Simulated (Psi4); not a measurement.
# UM06-L/cc-pVTZ run of GaClF (SMILES [F][Ga][Cl])

What is the energy change on altering one bond length of GaClF at UM06-L/cc-pVTZ? 

The calculation is run with Psi4 1.11.

2 further runs of the same task are left out: 2 set aside as unsound or not needed.

## 1. Starting point

GaClF has 3 atoms, charge 0, and is taken as a doublet. As SMILES, `[F][Ga][Cl]`. The coordinates come from a PBE0-D4/def2-TZVP relaxation.

Bond lengths: F1–Ga2 1.758 Å, Ga2–Cl3 2.157 Å. Angles: F1–Ga2–Cl3 117.7°.

## 2. Energy and forces at UM06-L/cc-pVTZ

Input file clfga.py:

```python
import psi4

psi4.set_memory('1600 MB')
psi4.set_num_threads(1)
psi4.core.set_output_file('clfga.out', False)

m = psi4.geometry("""
0 2
F     -1.421100     0.295900    -0.754800
Ga     0.066400     0.649600     0.112200
Cl     1.343900    -1.010300     0.629300
symmetry c1
""")

options = {'reference': 'uks', 'puream': True, 'e_convergence': 1e-09, 'd_convergence': 1e-08, 'scf_type': 'pk', 'dft_radial_points': 99, 'dft_spherical_points': 590, 'maxiter': 200}
psi4.set_options(options)

result, w = psi4.gradient('m06-l/cc-pVTZ', return_wfn=True)
psi4.oeprop(w, 'DIPOLE', 'LOWDIN_CHARGES', 'QUADRUPOLE')
print('gradient / Eh bohr^-1')
print(result.np.round(6))
print(f'energy = {w.energy():.10f} Eh')
```

The run is started by

```console
$ python clfga.py
```

clfga.out:

```text
[...]
  Running in c1 symmetry.
[...]
  Nuclear repulsion =  237.378679053417585
[...]
  Multiplicity = 2
[...]
  Nalpha       = 29
  Nbeta        = 28
[...]
    Number of basis functions: 107
[...]
   @UKS iter   1: -2483.57638132699503   -2.07863e+00   1.89649e-02 DIIS/ADIIS
[...]
   @UKS iter  15: -2484.97734027699107   -4.54747e-13   6.18739e-09 DIIS
[...]
   @S^2 Observed:                7.517063642E-01
[...]
    Orbital Energies [Eh]
    ---------------------
    Alpha Occupied:
       1A   -371.962356     2A   -101.195291     3A    -45.862792
       4A    -40.518075     5A    -40.516003     6A    -40.514466
       7A    -24.476228     8A     -9.412480     9A     -7.119687
      10A     -7.113091    11A     -7.112548    12A     -5.542341
      13A     -3.782636    14A     -3.776706    15A     -3.773139
      16A     -1.129781    17A     -0.822707    18A     -0.804419
      19A     -0.802589    20A     -0.802079    21A     -0.795831
      22A     -0.769435    23A     -0.446004    24A     -0.380498
      25A     -0.360108    26A     -0.356130    27A     -0.314496
      28A     -0.310324    29A     -0.227642
    Alpha Virtual:
[...]
  @UKS Final Energy: -2484.97734027699107
   => Energetics <=
    Nuclear Repulsion Energy =            237.3786790534175850
    One-Electron Energy =               -3932.7567030015952696
    Two-Electron Energy =                1324.2105344482038163
    DFT Exchange-Correlation Energy =    -113.8098507770174166
    Empirical Dispersion Energy =           0.0000000000000000
    VV10 Nonlocal Energy =                  0.0000000000000000
    Total Energy =                      -2484.9773402769910717
[...]
  -Total Gradient:
     Atom            X                  Y                   Z
    ------   -----------------  -----------------  -----------------
       1        0.006350415512     0.001591534779     0.000000000000
       2       -0.004336358071    -0.004338387248     0.000000000001
       3       -0.002006902530     0.002791762061     0.000000000000
[...]
 Multipole Moments:
 ------------------------------------------------------------------------------------
     Multipole            Electronic (a.u.)      Nuclear  (a.u.)        Total (a.u.)
 ------------------------------------------------------------------------------------
 L = 1.  Multiply by 2.5417464519 to convert [e a0] to [Debye]
 Dipole X            :         -1.0440012            1.4061565            0.3621553
 Dipole Y            :          3.2873849           -2.5881039            0.6992810
 Dipole Z            :          0.0000000            0.0000000            0.0000000
 Magnitude           :                                                    0.7874963
 L = 2.  Multiply by 1.3450342976 to convert [e a0^2] to [Debye ang]
 Quadrupole XX       :       -233.8820391          205.0845937          -28.7974454
 Quadrupole XY       :        104.3384094         -103.5943440            0.7440654
[...]
```

On the terminal:

```text
gradient / Eh bohr^-1
[[ 0.00635   0.001592  0.      ]
 [-0.004336 -0.004338  0.      ]
 [-0.002007  0.002792  0.      ]]
energy = -2484.9773402770 Eh
```

Wall time 2.4 min (1 thread of Intel Xeon 6975P-C (Granite Rapids), shared host); peak memory 1.4 GiB.

## 3. The distorted shape

Input file clfga.in:

```
memory 1.6 GB

molecule system {
  0 2
  F     -1.644195     0.242852    -0.884833
  Ga     0.066400     0.649600     0.112200
  Cl     1.343900    -1.010300     0.629300
  symmetry c1
  no_reorient
  no_com
}

set globals {
  basis                cc-pVTZ
  reference            uks
  puream               true
  e_convergence        1e-09
  d_convergence        1e-08
  scf_type             pk
  dft_radial_points    99
  dft_spherical_points 590
  maxiter              200
}

e_tot, wfn = gradient('m06-l', return_wfn=True)
oeprop(wfn, 'QUADRUPOLE', 'MAYER_INDICES', 'LOWDIN_CHARGES')
print_variables()
```

The run is started by

```console
$ psi4 clfga.in clfga.out -n 1
```

clfga.out, cut to the lines that bear on the results:

```text
[...]
  Running in c1 symmetry.
[...]
  Nuclear repulsion =  224.940798661687268
[...]
  Multiplicity = 2
[...]
  Nalpha       = 29
  Nbeta        = 28
[...]
    Number of basis functions: 107
[...]
   @UKS iter   1: -2483.54744077199803   -2.24809e+00   1.87643e-02 DIIS/ADIIS
[...]
   @UKS iter  16: -2484.96156851020805   -5.00222e-12   7.94167e-09 DIIS
[...]
   @S^2 Observed:                7.526489332E-01
[...]
  @UKS Final Energy: -2484.96156851020805
   => Energetics <=
    Nuclear Repulsion Energy =            224.9407986616872677
    One-Electron Energy =               -3907.6857401054585353
    Two-Electron Energy =                1311.5264065251606098
    DFT Exchange-Correlation Energy =    -113.7430335915968129
    Empirical Dispersion Energy =           0.0000000000000000
    VV10 Nonlocal Energy =                  0.0000000000000000
    Total Energy =                      -2484.9615685102080533
[...]
  -Total Gradient:
     Atom            X                  Y                   Z
    ------   -----------------  -----------------  -----------------
       1       -0.044538865218    -0.010722938885    -0.025975149496
       2        0.045493204700     0.009265274033     0.026336225417
       3       -0.001155174258     0.001362271120    -0.000483653158
[...]
 Multipole Moments:
 ------------------------------------------------------------------------------------
     Multipole            Electronic (a.u.)      Nuclear  (a.u.)        Total (a.u.)
 ------------------------------------------------------------------------------------
 L = 1.  Multiply by 2.5417464519 to convert [e a0] to [Debye]
 Dipole X            :        -18.4266241           19.0993580            0.6727339
 Dipole Y            :         -9.0047467            9.7286276            0.7238808
 Dipole Z            :        -11.2830556           11.7404961            0.4574405
 Magnitude           :                                                    1.0889565
 L = 2.  Multiply by 1.3450342976 to convert [e a0^2] to [Debye ang]
 Quadrupole XX       :       -225.1736470          197.0164148          -28.1572321
 Quadrupole XY       :         91.6795686          -90.4841572            1.1954114
[...]
```

Run time: 2.2 min. Hardware: 1 thread of Intel Xeon 6975P-C (Granite Rapids), shared host; peak memory 1.4 GiB.

## 4. Summary of results

At UM06-L/cc-pVTZ:

```
                                                          quantity           value
                                         first shape: total energy  -2484.97734 Eh
                                        first shape: dipole moment          2.00 D
                   first shape: HOMO energy (highest over α and β)        -6.19 eV
                    first shape: LUMO energy (lowest over α and β)        -5.20 eV
                                                 first shape: ⟨S²⟩           0.752
                             first shape: largest force on an atom      0.337 eV/Å
                                     distorted shape: total energy  -2484.96157 Eh
                                    distorted shape: dipole moment          2.77 D
               distorted shape: HOMO energy (highest over α and β)        -6.64 eV
                distorted shape: LUMO energy (lowest over α and β)        -5.78 eV
                                             distorted shape: ⟨S²⟩           0.753
                         distorted shape: largest force on an atom      2.745 eV/Å
energy change with the F1–Ga2 bond stretched from 1.758 to 2.021 Å        0.429 eV
```

In words: With the F1–Ga2 bond stretched from 1.758 to 2.021 Å the energy rises by 0.43 eV (41.4 kJ/mol). The first shape isn't relaxed at this level, so the change isn't measured from a minimum. The largest force (first shape) is 0.34 eV/Å: the shape isn't a stationary point for this species at this level.
